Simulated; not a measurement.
# ScGa2N3: from a guess to a relaxed structure

Where does this trial cell of ScGa2N3 go when cell and atoms are let free?

Computed with an electronic-structure code (DFT PBE, scalar-relativistic, plane waves, PAW, unless a step's input says otherwise).

### Step 1. The structure to begin with

The structure is tetragonal, space group I-4m2 (No. 119). The conventional cell has a = 3.441 Å, b = 3.441 Å, c = 14.598 Å, α = 90.00°, β = 90.00°, γ = 90.00°. Sc (site symmetry -4m2) has 4 N at 2.11 Å as nearest neighbours. Around Ga (site symmetry 2mm) lie 4 N at 2.11 Å. Around N (site symmetry 2mm) lie 2 Sc at 2.11 Å and 2 Ga at 2.11 Å. N (site symmetry -4m2) is surrounded by 4 Ga at 2.11 Å.

As a file:

```cif
data_structure
_symmetry_space_group_name_H-M 'I-4m2'
_symmetry_Int_Tables_number 119
_cell_length_a 3.4407
_cell_length_b 3.4407
_cell_length_c 14.5976
_cell_angle_alpha 90.000
_cell_angle_beta 90.000
_cell_angle_gamma 90.000
_cell_volume 172.81
loop_
_atom_site_label
_atom_site_type_symbol
_atom_site_symmetry_multiplicity
_atom_site_Wyckoff_symbol
_atom_site_fract_x
_atom_site_fract_y
_atom_site_fract_z
_atom_site_occupancy
Sc1 Sc 2 a 0.00000 0.00000 0.00000 1
Ga1 Ga 4 e 0.00000 0.00000 0.33333 1
N1 N 4 f 0.50000 0.00000 0.41667 1
N2 N 2 c 0.00000 0.50000 0.25000 1
```

The start is an ordering of an alloy on its end members' structure types: elements ordered on the sites of the GaN type, Ga/Sc on Ga (I-4m2, No. 119).

### Step 2. Probe: one point on a coarse mesh

input.yaml reads:

```yaml
crystal:
  lattice:
    - [-1.72034927, 1.72034927, 7.2988238]
    - [1.72034927, -1.72034927, 7.2988238]
    - [1.72034927, 1.72034927, -7.2988238]
  atoms:
    - { symbol: Sc, position: [0.0, 0.0, 0.0] }
    - { symbol: Ga, position: [0.33333333, 0.33333333, 0.0] }
    - { symbol: Ga, position: [0.66666667, 0.66666667, 0.0] }
    - { symbol: "N", position: [0.41666667, 0.91666667, 0.5] }
    - { symbol: "N", position: [0.75, 0.25, 0.5] }
    - { symbol: "N", position: [0.08333333, 0.58333333, 0.5] }
basis:
  ecutwfc: 420
kpoints:
  mp_grid: { grid: [8, 8, 8] }
hamiltonian:
  xc: pbe
scf:
  occupations: { method: gaussian, width: 0.1 }
  lower_state_search: "off"
output:
  forces: true
  stress: true
  eigenvalues: true
```

Run with:

```sh
$ dft run input.yaml --threads 1 --pin off --max-ram 2560MiB --backend cpu --events-out ev --progress --plain --runs-dir out
```

What it wrote, cut to the lines that bear on the results:

```text
[...]
SCF converged after 7 iterations
Free energy (F): -10857.845467 eV
[...]
E sigma→0 (E₀):  -10857.845467 eV
Fermi energy:    7.683400 eV
[...]
--- Forces (eV/Å), atoms counted from 1 ---
  atom   1  Sc    -0.00000000     0.00000000     0.00000000
  atom   2  Ga    -0.00000000    -0.00000000    -0.26265710
  atom   3  Ga     0.00000000    -0.00000000     0.26265710
  atom   4  N      0.00000000    -0.00000000    -1.02487523
  atom   5  N     -0.00000000    -0.00000000    -0.00000000
  atom   6  N      0.00000000     0.00000000     1.02487523
[...]
--- Stress (GPa, compression-positive) ---
      -13.544301       0.000000       0.000000
        0.000000     -13.544301       0.000000
        0.000000       0.000000     -14.261156
  P = ⅓ Tr σ = -13.7833 GPa (-137.833 kbar)
--- Band table (eV; the first three rows and the last of 59) ---
[...]
```

Run time: 28 s. Hardware: 1 thread of Intel Xeon at 2.50GHz (Skylake/Cascade Lake), shared host; peak memory 0.42 GiB.

The probe gives pressure -13.8 GPa, largest force 1.02 eV/Å, gap on this mesh 1.12 eV. A cheap, loose relaxation comes first.

### Step 3. Rough relaxation on the coarse mesh

input.yaml: that of step 2 with these lines changed.

```diff
@@ -25 +25,6 @@
   eigenvalues: true
+relax:
+  adjacent_minimum: "off"
+  f_tol: 0.04
+  max_steps: 70
+  cell: { stress_tol: 0.4 }
```

Run with:

```sh
$ dft run input.yaml --threads 1 --pin off --max-ram 2560MiB --backend cpu --events-out ev --progress --plain --runs-dir out
```

What it wrote:

```text
Warning: RAYON_NUM_THREADS=1 ignored (pool sized by the plan → 1); use --threads N
basis.fft_grid_basis auto: the FFT boxes are laid along the combinations [[1, 0, 1], [0, 1, 1], [0, 0, 1]] of the cell's own vectors, 3.441, 3.441 and 7.694 Å long. The dense box has 24×24×54 points. Along the cell's own vectors, as sized, it would have 54×54×54, 5.06 times as many. Of the 8 symmetry operations that the crystal satisfies within crystal.symmetry.tolerance (time reversal apart; of a slab, those that keep its plane) the dense box along the cell's own vectors carries 8, and the one as laid loses 6 of those. basis.fft_grid_basis: typed keeps the cell's own vectors: state it where this run's energies or levels are differenced outside the engine with another run's, or held beside a run that keeps those vectors.
Engine: dft, x86_64-unknown-linux-gnu
Pseudopotentials: kind: paw
Pseudopotential: Sc, paw, valence charge 11, recommended cutoff 420 eV (normal), Sc.paw
Pseudopotential: Ga, paw, valence charge 13, recommended cutoff 420 eV (normal), Ga.paw
Pseudopotential: N, paw, valence charge 5, recommended cutoff 420 eV (normal), N.paw
Functional definition: PBE
  parameter kappa = 0.804
  parameter beta = 0.06672455060314922
  exchange = pbe_x(kappa = kappa, mu = beta*pi^2/3)
  correlation = pbe_c(beta = beta)
Crystal: 6 atoms, lattice volume = 86.406 Å³
Basis set: ecut = 420 eV, 1689 PW (Γ), FFT grids on a1+a3, a2+a3, a3, exchange–correlation on 48×48×108 points (8 copies of the dense FFT grid, shifted against one another)
Bands: 32, of which v1, the nominal top of the filled ones, is band 26 counted from 1 (25 counted from 0)
Symmetry: 8 space group operations
Space group: I-4m2 (ITA 119), of the structure as read, at distance tolerance 4.4e-5 Å
k-points: 59 of 512 (time reversal used)
Non-local potential: Sc, projectors of the file, l = 0: 3, l = 1: 2, l = 2: 3, l = 3: 1
Non-local potential: Ga, projectors of the file, l = 0: 2, l = 1: 2, l = 2: 3, l = 3: 1
Non-local potential: N, projectors of the file, l = 0: 2, l = 1: 2, l = 2: 1
PAW form: soft (Blöchl's): semilocal exchange-correlation on the pseudo side does not see the compensation charge
PAW one-centre angular grid: Sc, 590 points (default); XC on 64 Gauss nodes
PAW one-centre angular grid: Ga, 590 points (default); XC on 64 Gauss nodes
PAW one-centre angular grid: N, 110 points (default); XC on 64 Gauss nodes
Initial density: superposition of atomic densities (neutral atoms: chi_scale 0, normalization atom), corrected by the library's trained network
Initial wavefunctions: pseudopotential atomic-orbital guess
Functional: x = pbe(κ = 0.804, μ = 0.2195149727645171), c = pbe(β = 0.06672455060314922)
SCF iter   1: F=—  HF=-10857.846963 eV  |F-HF|=—  |Δ(HF+E_count)|=         —  Δρ=3.01e-3  dr2=1.12e-2  ethr=1.77e-3  ⟨swp⟩=5.8  Hψ=7923  notcnv=0
preconditioner: auto → Resta (q_TF=auto, 2.507 Å⁻¹)  ε∞=4.4  [insulator: Δε(μ)=1.124 eV  Ē_g=15.272 eV  σ=0.100 eV  W_gap=1.00  n_scr=20 (ndim 8)  ℏωp=28.2 eV  f_vac=0.002  D(μ)=0.00/eV (n_scr^D=0)  ε∞_Penn≈4.4]
SCF iter   2: F=—  HF=-10857.845502 eV  |F-HF|=—  |Δ(HF+E_count)|=   1.46e-3  Δρ=1.20e-3  dr2=1.83e-3  ethr=2.16e-5  ⟨swp⟩=1.2  Hψ=2414  notcnv=0
SCF iter   3: F=—  HF=-10857.845404 eV  |F-HF|=—  |Δ(HF+E_count)|=   9.75e-5  Δρ=3.15e-4  dr2=8.73e-5  ethr=3.51e-6  ⟨swp⟩=2.0  Hψ=2254  notcnv=0
SCF iter   4: F=—  HF=-10857.845465 eV  |F-HF|=—  |Δ(HF+E_count)|=   6.05e-5  Δρ=6.75e-5  dr2=3.64e-6  ethr=1.68e-7  ⟨swp⟩=2.0  Hψ=2336  notcnv=0
SCF iter   5: F=—  HF=-10857.845467 eV  |F-HF|=—  |Δ(HF+E_count)|=   2.70e-6  Δρ=4.26e-5  dr2=1.09e-6  ethr=7.00e-9  ⟨swp⟩=2.0  Hψ=3107  notcnv=0
SCF iter   6: F=—  HF=-10857.845466 eV  |F-HF|=—  |Δ(HF+E_count)|=   9.56e-7  Δρ=1.00e-5  dr2=1.07e-7  ethr=2.10e-9  ⟨swp⟩=2.0  Hψ=3068  notcnv=0
SCF iter   7: F=-10857.845467 eV  HF=-10857.845467 eV  |F-HF|=5.81e-9  |Δ(HF+E_count)|=   8.81e-8  Δρ=3.26e-6  dr2=1.00e-8  ethr=1.92e-10  ⟨swp⟩=8.0  Hψ=6444  notcnv=0
SCF 1 converged in 7 iterations: F = -10857.845467 eV  dr2 = 1.00e-8
relax step   1: F+E_penalty+E_count = -10857.84546659 eV  Δ(F+E_penalty+E_count) = +0.000e0 eV  max|allowed force component| = 1.025e0 eV/Å  Δτ_max = 0.0000 Å  P = -13.783 GPa  Ω = 86.406 Å³  (7 SCF iters, dr2 threshold 1.00e-7 eV, accepted)
Crystal: 6 atoms, lattice volume = 79.003 Å³
Basis set: ecut = 420 eV, 1547 PW (Γ), FFT grids on a1+a3, a2+a3, a3, exchange–correlation on 48×48×108 points (8 copies of the dense FFT grid, shifted against one another)
Initial density: handed on by an earlier stage of this run
Initial wavefunctions: those handed on with the density
iter 1 solved again at ethr=5.36e-4 eV; its pass at ethr=3.10e-3 eV (dr2=2.79e-1 eV) is discarded
SCF iter   1: F=—  HF=-10858.497199 eV  |F-HF|=—  |Δ(HF+E_count)|=         —  Δρ=1.86e-2  dr2=2.80e-1  ethr=5.36e-4  ⟨swp⟩=1.0  Hψ=10456  notcnv=0
preconditioner: auto → Resta (q_TF=auto, 2.545 Å⁻¹)  ε∞=4.6  [insulator: Δε(μ)=1.748 eV  Ē_g=15.580 eV  σ=0.100 eV  W_gap=1.00  n_scr=20 (ndim 8)  ℏωp=29.5 eV  f_vac=0.000  D(μ)=0.00/eV (n_scr^D=0)  ε∞_Penn≈4.6]
SCF iter   2: F=—  HF=-10858.431588 eV  |F-HF|=—  |Δ(HF+E_count)|=   6.56e-2  Δρ=6.04e-3  dr2=2.52e-2  ethr=5.36e-4  ⟨swp⟩=2.1  Hψ=2846  notcnv=0
SCF iter   3: F=—  HF=-10858.429207 eV  |F-HF|=—  |Δ(HF+E_count)|=   2.38e-3  Δρ=3.07e-3  dr2=6.70e-3  ethr=4.84e-5  ⟨swp⟩=2.1  Hψ=2533  notcnv=0
SCF iter   4: F=—  HF=-10858.429480 eV  |F-HF|=—  |Δ(HF+E_count)|=   2.73e-4  Δρ=1.03e-3  dr2=8.59e-4  ethr=1.29e-5  ⟨swp⟩=2.0  Hψ=2373  notcnv=0
SCF iter   5: F=—  HF=-10858.429688 eV  |F-HF|=—  |Δ(HF+E_count)|=   2.07e-4  Δρ=5.33e-4  dr2=2.44e-4  ethr=1.65e-6  ⟨swp⟩=2.0  Hψ=3213  notcnv=0
SCF iter   6: F=—  HF=-10858.429707 eV  |F-HF|=—  |Δ(HF+E_count)|=   1.93e-5  Δρ=1.61e-4  dr2=1.30e-5  ethr=4.70e-7  ⟨swp⟩=2.7  Hψ=3176  notcnv=0
SCF iter   7: F=—  HF=-10858.429722 eV  |F-HF|=—  |Δ(HF+E_count)|=   1.46e-5  Δρ=3.29e-5  dr2=7.35e-7  ethr=2.50e-8  ⟨swp⟩=2.1  Hψ=3200  notcnv=0
SCF iter   8: F=-10858.429722 eV  HF=-10858.429723 eV  |F-HF|=7.53e-7  |Δ(HF+E_count)|=   1.02e-6  Δρ=2.41e-5  dr2=3.83e-7  ethr=1.15e-9  ⟨swp⟩=6.2  Hψ=8225  notcnv=0
SCF 2 converged in 8 iterations: F = -10858.429722 eV  dr2 = 3.83e-7
relax step   2: F+E_penalty+E_count = -10858.42972190 eV  Δ(F+E_penalty+E_count) = -5.843e-1 eV  max|allowed force component| = 5.064e-1 eV/Å  Δτ_max = 0.0723 Å  P = -4.696 GPa  Ω = 79.003 Å³  energy of the carried Pulay correction = +1.686e-2 eV  (8 SCF iters, dr2 threshold 6.00e-7 eV, accepted)
Crystal: 6 atoms, lattice volume = 75.482 Å³
Basis set: ecut = 420 eV, 1499 PW (Γ), FFT grids on a1+a3, a2+a3, a3, exchange–correlation on 48×48×108 points (8 copies of the dense FFT grid, shifted against one another)
iter 1 solved again at ethr=1.53e-4 eV; its pass at ethr=3.10e-3 eV (dr2=7.97e-2 eV) is discarded
SCF iter   1: F=—  HF=-10858.510119 eV  |F-HF|=—  |Δ(HF+E_count)|=         —  Δρ=9.91e-3  dr2=8.02e-2  ethr=1.53e-4  ⟨swp⟩=1.0  Hψ=10579  notcnv=0
preconditioner: auto → Resta (q_TF=auto, 2.564 Å⁻¹)  ε∞=4.7  [insulator: Δε(μ)=1.883 eV  Ē_g=15.742 eV  σ=0.100 eV  W_gap=1.00  n_scr=20 (ndim 8)  ℏωp=30.2 eV  f_vac=0.000  D(μ)=0.00/eV (n_scr^D=0)  ε∞_Penn≈4.7]
SCF iter   2: F=—  HF=-10858.491633 eV  |F-HF|=—  |Δ(HF+E_count)|=   1.85e-2  Δρ=2.72e-3  dr2=5.09e-3  ethr=1.53e-4  ⟨swp⟩=2.0  Hψ=2836  notcnv=0
SCF iter   3: F=—  HF=-10858.491318 eV  |F-HF|=—  |Δ(HF+E_count)|=   3.16e-4  Δρ=1.41e-3  dr2=1.45e-3  ethr=9.78e-6  ⟨swp⟩=2.0  Hψ=2224  notcnv=0
SCF iter   4: F=—  HF=-10858.491558 eV  |F-HF|=—  |Δ(HF+E_count)|=   2.40e-4  Δρ=8.22e-4  dr2=5.57e-4  ethr=2.78e-6  ⟨swp⟩=2.3  Hψ=2272  notcnv=0
SCF iter   5: F=—  HF=-10858.491595 eV  |F-HF|=—  |Δ(HF+E_count)|=   3.70e-5  Δρ=2.35e-4  dr2=6.25e-5  ethr=1.07e-6  ⟨swp⟩=2.0  Hψ=3171  notcnv=0
SCF iter   6: F=—  HF=-10858.491601 eV  |F-HF|=—  |Δ(HF+E_count)|=   6.42e-6  Δρ=6.43e-5  dr2=2.71e-6  ethr=1.20e-7  ⟨swp⟩=2.3  Hψ=3344  notcnv=0
SCF iter   7: F=-10858.491605 eV  HF=-10858.491605 eV  |F-HF|=5.77e-8  |Δ(HF+E_count)|=   3.61e-6  Δρ=1.70e-5  dr2=1.74e-7  ethr=1.15e-9  ⟨swp⟩=6.1  Hψ=7897  notcnv=0
SCF 3 converged in 7 iterations: F = -10858.491605 eV  dr2 = 1.74e-7
relax step   3: F+E_penalty+E_count = -10858.49160465 eV  Δ(F+E_penalty+E_count) = -6.188e-2 eV  max|allowed force component| = 1.258e-1 eV/Å  Δτ_max = 0.0431 Å  P = +1.716 GPa  Ω = 75.482 Å³  energy of the carried Pulay correction = +2.542e-2 eV  (7 SCF iters, dr2 threshold 6.00e-7 eV, accepted)
Crystal: 6 atoms, lattice volume = 76.365 Å³
Basis set: ecut = 420 eV, 1531 PW (Γ), FFT grids on a1+a3, a2+a3, a3, exchange–correlation on 48×48×108 points (8 copies of the dense FFT grid, shifted against one another)
iter 1 solved again at ethr=9.39e-6 eV; its pass at ethr=3.10e-3 eV (dr2=4.88e-3 eV) is discarded
SCF iter   1: F=—  HF=-10858.495913 eV  |F-HF|=—  |Δ(HF+E_count)|=         —  Δρ=2.32e-3  dr2=4.71e-3  ethr=9.39e-6  ⟨swp⟩=2.3  Hψ=8537  notcnv=0
preconditioner: auto → Resta (q_TF=auto, 2.559 Å⁻¹)  ε∞=4.7  [insulator: Δε(μ)=1.734 eV  Ē_g=15.691 eV  σ=0.100 eV  W_gap=1.00  n_scr=20 (ndim 8)  ℏωp=30.0 eV  f_vac=0.000  D(μ)=0.00/eV (n_scr^D=0)  ε∞_Penn≈4.7]
SCF iter   2: F=—  HF=-10858.494790 eV  |F-HF|=—  |Δ(HF+E_count)|=   1.12e-3  Δρ=6.07e-4  dr2=3.47e-4  ethr=9.06e-6  ⟨swp⟩=2.0  Hψ=2493  notcnv=0
SCF iter   3: F=—  HF=-10858.494796 eV  |F-HF|=—  |Δ(HF+E_count)|=   6.12e-6  Δρ=3.12e-4  dr2=8.66e-5  ethr=6.67e-7  ⟨swp⟩=2.0  Hψ=2195  notcnv=0
SCF iter   4: F=—  HF=-10858.494807 eV  |F-HF|=—  |Δ(HF+E_count)|=   1.03e-5  Δρ=1.28e-4  dr2=1.26e-5  ethr=1.67e-7  ⟨swp⟩=2.0  Hψ=2359  notcnv=0
SCF iter   5: F=—  HF=-10858.494812 eV  |F-HF|=—  |Δ(HF+E_count)|=   4.81e-6  Δρ=6.40e-5  dr2=3.46e-6  ethr=2.42e-8  ⟨swp⟩=2.0  Hψ=3186  notcnv=0
SCF iter   6: F=-10858.494812 eV  HF=-10858.494812 eV  |F-HF|=1.29e-7  |Δ(HF+E_count)|=   2.24e-8  Δρ=1.58e-5  dr2=1.38e-7  ethr=1.15e-9  ⟨swp⟩=3.1  Hψ=7087  notcnv=0
SCF 4 converged in 6 iterations: F = -10858.494812 eV  dr2 = 1.38e-7
relax step   4: F+E_penalty+E_count = -10858.49481168 eV  Δ(F+E_penalty+E_count) = -3.207e-3 eV  max|allowed force component| = 1.058e-2 eV/Å  Δτ_max = 0.0072 Å  P = -0.094 GPa  Ω = 76.365 Å³  energy of the carried Pulay correction = +2.324e-2 eV  (6 SCF iters, dr2 threshold 6.00e-7 eV, accepted)
Basis set: ecut = 420 eV, 1531 PW (Γ), FFT grids on a1+a3, a2+a3, a3, exchange–correlation on 48×48×100 points (8 copies of the dense FFT grid, shifted against one another)
Initial wavefunctions: pseudopotential atomic-orbital guess (no wavefunctions were taken with the density)
iter 1 solved again at ethr=4.95e-8 eV; its pass at ethr=3.10e-3 eV (dr2=2.57e-5 eV) is discarded
SCF iter   1: F=—  HF=-10858.480335 eV  |F-HF|=—  |Δ(HF+E_count)|=         —  Δρ=4.65e-4  dr2=2.74e-5  ethr=4.95e-8  ⟨swp⟩=2.6  Hψ=12184  notcnv=0
preconditioner: auto → Resta (q_TF=auto, 2.559 Å⁻¹)  ε∞=4.7  [insulator: Δε(μ)=1.751 eV  Ē_g=15.689 eV  σ=0.100 eV  W_gap=1.00  n_scr=20 (ndim 8)  ℏωp=30.0 eV  f_vac=0.000  D(μ)=0.00/eV (n_scr^D=0)  ε∞_Penn≈4.7]
SCF iter   2: F=—  HF=-10858.480413 eV  |F-HF|=—  |Δ(HF+E_count)|=   7.82e-5  Δρ=2.68e-4  dr2=1.44e-5  ethr=4.95e-8  ⟨swp⟩=2.0  Hψ=3186  notcnv=0
SCF iter   3: F=—  HF=-10858.480435 eV  |F-HF|=—  |Δ(HF+E_count)|=   2.17e-5  Δρ=8.48e-5  dr2=1.19e-6  ethr=2.76e-8  ⟨swp⟩=2.0  Hψ=3035  notcnv=0
SCF iter   4: F=—  HF=-10858.480435 eV  |F-HF|=—  |Δ(HF+E_count)|=   5.23e-7  Δρ=7.03e-6  dr2=3.04e-8  ethr=2.30e-9  ⟨swp⟩=2.0  Hψ=3186  notcnv=0
SCF iter   5: F=—  HF=-10858.480435 eV  |F-HF|=—  |Δ(HF+E_count)|=   4.63e-8  Δρ=5.12e-6  dr2=1.38e-8  ethr=7.38e-12  ⟨swp⟩=5.7  Hψ=7486  notcnv=0
SCF iter   6: F=-10858.480435 eV  HF=-10858.480435 eV  |F-HF|=7.75e-10  |Δ(HF+E_count)|=   1.08e-9  Δρ=1.54e-6  dr2=8.70e-10  ethr=7.38e-12  ⟨swp⟩=2.5  Hψ=6950  notcnv=0
SCF 5 converged in 6 iterations: F = -10858.480435 eV  dr2 = 8.70e-10
relax step   5: F+E_penalty+E_count = -10858.48043466 eV  Δ(F+E_penalty+E_count) = +1.438e-2 eV  max|allowed force component| = 1.128e-2 eV/Å  Δτ_max = 0.0000 Å  P = -0.356 GPa  Ω = 76.365 Å³  stress off target by 3.62e-1 GPa  SCF on the basis re-selected at this cell (its energy is not comparable with the rows above)  (6 SCF iters)
basis re-selected at this cell: Δ(F+E_penalty+E_count) = +1.438e-2 eV, ΔP = -0.262 GPa vs the last step (what re-selecting the basis moved, of the pressure what is left beyond the Pulay correction that the steps carried, after the strain that the cell walked since its last selection, with what the two solves' SCF thresholds leave and, on support functions, any second-order correction that the steps lacked; it is no measure of the basis error at this ecutwfc). The dense FFT grid was sized anew with the basis: this SCF ran on 24×24×50 points, the steps before it on 24×24×54, so part of this shift can come from that change (see relax.cell in the input reference). This SCF's stress stands 3.62e-1 GPa from its target on what of the cell is left free (relax.cell.stress_tol is 4.00e-1 GPa) and its largest allowed force component is 1.13e-2 eV/Å (relax.f_tol is 4.00e-2 eV/Å): within both
SCF converged after 6 iterations
Free energy (F): -10858.480435 eV
Harris-Foulkes:  -10858.480435 eV  (|F-HF|=7.75e-10)
Internal energy: -10858.480435 eV  (E = F + TS)
E sigma→0 (E₀):  -10858.480435 eV
Fermi energy:    9.658889 eV
--- Per-component energies (eV) ---
  E_band       = -177.879846
  E_kinetic    = 885.465848
  E_local      = -5103.740321  (includes V_loc(G=0)·N_el)
  E_nonlocal   = 1075.304566
  E_hartree    = 2224.827207
  E_xc         = -422.419139
  E_vxc        = -474.323231  (∫ρ·V_xc dr)
  E_paw        = -5323.393252  (= ΣΔE_a)
  E_vpaw       = -1010.241986  (= ΣTr[D̂ρ^β])
  E_aug_tail   = 0.000146  (compensation charges beyond the density's cutoff)
  E_ewald      = -4194.525491
  E_smearing   = -0.000000  (= −TS)
  E_closure    = 0.000000  (closes the sum)
  Σ components = -10858.480435   (vs F -10858.480435, Δ=0.00e0)
--- Forces (eV/Å), atoms counted from 1 ---
  atom   1  Sc    -0.00000000     0.00000000    -0.00000000
  atom   2  Ga    -0.00000000     0.00000000    -0.00381570
  atom   3  Ga     0.00000000    -0.00000000     0.00381570
  atom   4  N      0.00000000     0.00000000     0.01127793
  atom   5  N     -0.00000000     0.00000000     0.00000000
  atom   6  N      0.00000000     0.00000000    -0.01127793
  max |Σ_I F_I| component: 3.47e-17 eV/Å
--- Stress (GPa, compression-positive) ---
       -0.353583       0.000000       0.000000
        0.000000      -0.353583       0.000000
        0.000000       0.000000      -0.361971
  P = ⅓ Tr σ = -0.3564 GPa (-3.564 kbar)
--- Band table (eV; the first three rows and the last of 59) ---
  k-point 0: bands = ["-38.5650", "-17.2978", "-17.2003", "-17.2003", "-6.0973", "-5.3088", "-5.0327", "-4.5211", "-4.5211", "-4.4612", "-4.3910", "-4.3910", "-4.3507", "-4.2806", "-4.2419", "-3.5203", "-2.7885", "4.1651", "5.7510", "6.5021", "6.5021", "7.9996", "7.9996", "8.1947", "8.2750", "8.2750", "10.5325", "12.5460", "12.6374", "13.8078", "13.9089", "14.9253"]
  k-point 1: bands = ["-38.5586", "-17.2950", "-17.2427", "-17.2254", "-5.9916", "-5.2401", "-5.0341", "-4.5072", "-4.4491", "-4.4328", "-4.4092", "-4.3798", "-4.3453", "-4.2804", "-4.2566", "-3.3637", "-2.6646", "4.0760", "5.2539", "6.1783", "6.4002", "7.2952", "7.5998", "7.8926", "7.9453", "8.4709", "11.7592", "12.9120", "13.2847", "13.7254", "13.9617", "15.1204"]
  k-point 2: bands = ["-38.5431", "-17.3460", "-17.3388", "-17.2282", "-5.8300", "-5.1237", "-5.0405", "-4.4651", "-4.4468", "-4.4158", "-4.3535", "-4.3478", "-4.3082", "-4.2911", "-3.8944", "-2.9814", "-2.4910", "3.7605", "4.5520", "5.2150", "5.6656", "6.9555", "7.0946", "7.6520", "7.7701", "8.4520", "12.4239", "12.7459", "13.0265", "14.2655", "15.1140", "15.6024"]
  k-point 58: bands = ["-38.5650", "-17.2980", "-17.2003", "-17.2003", "-6.0485", "-5.2429", "-5.0792", "-4.5202", "-4.5202", "-4.4631", "-4.3920", "-4.3920", "-4.3356", "-4.2806", "-4.2419", "-3.9099", "-2.4415", "4.1921", "5.8768", "6.7616", "6.7616", "7.2737", "7.2737", "7.5377", "8.7813", "8.7813", "11.2851", "12.4729", "12.6363", "13.3413", "13.9089", "15.8413"]
--- Relaxed structure (4 steps of the walk, 4 accepted, 1 SCFs on fresh bases) ---
  F+E_penalty+E_count = -10858.48043466 eV   max|allowed force component| = 1.128e-2 eV/Å   (the final SCF, on the basis selected at the relaxed cell)
  cell:  # Å, volume = 76.3648 Å³
    - [-1.6513118933582873, 1.6513118933582873, 7.001241543881234]
    - [1.6513118933582873, -1.6513118933582873, 7.001241543881234]
    - [1.6513118933582873, 1.6513118933582873, -7.001241543881234]
  atoms:
    - { symbol: Sc, position: [-7.922388243691182e-20, -7.922388243690757e-20, 4.657583886707529e-33] }
    - { symbol: Ga, position: [0.32940269994026505, 0.32940269994026505, -1.867342233286042e-34] }
    - { symbol: Ga, position: [0.670597300059735, 0.670597300059735, 6.0951803635869304e-33] }
    - { symbol: N, position: [0.40925411070395556, 0.9092541107039556, 0.49999999999999994] }
    - { symbol: N, position: [0.75, 0.24999999999999992, 0.49999999999999994] }
    - { symbol: N, position: [0.09074588929604425, 0.5907458892960443, 0.49999999999999994] }
```

Wall time 2.7 min (1 thread of Intel Xeon at 2.50GHz (Skylake/Cascade Lake), shared host); peak memory 0.46 GiB.

Step by step:

```csv
step,E - E(step 1) (eV/cell),largest force component (eV/Å),pressure (GPa),volume (Å³)
1,0.0000,1.0249,-13.78,86.41
2,-0.5843,0.5064,-4.70,79.00
3,-0.6461,0.1258,1.72,75.48
4,-0.6493,0.0106,-0.09,76.36
5,-0.6350,0.0113,-0.36,76.36
```

Step 1 is the start. Step 5 repeats the geometry before it on a plane-wave basis chosen anew for that cell, so its energy need not be comparable with the rows above.

Lengths and angles in the start's conventional setting:

|  | before | after | change |
| --- | --- | --- | --- |
| a (Å) | 3.441 | 3.303 | -4.0 % |
| b (Å) | 3.441 | 3.303 | -4.0 % |
| c (Å) | 14.598 | 14.002 | -4.1 % |
| volume (Å³/atom) | 14.40 | 12.73 | -11.6 % |
| shortest distance (Å) | 2.107 | 1.991 | -5.5 % |
| space group (0.01 Å) | I-4m2 | I-4m2 | same |

Forces and stress were held to the start's 8 operations: a distortion of lower symmetry was not tested.

[end of part 1 of 2]
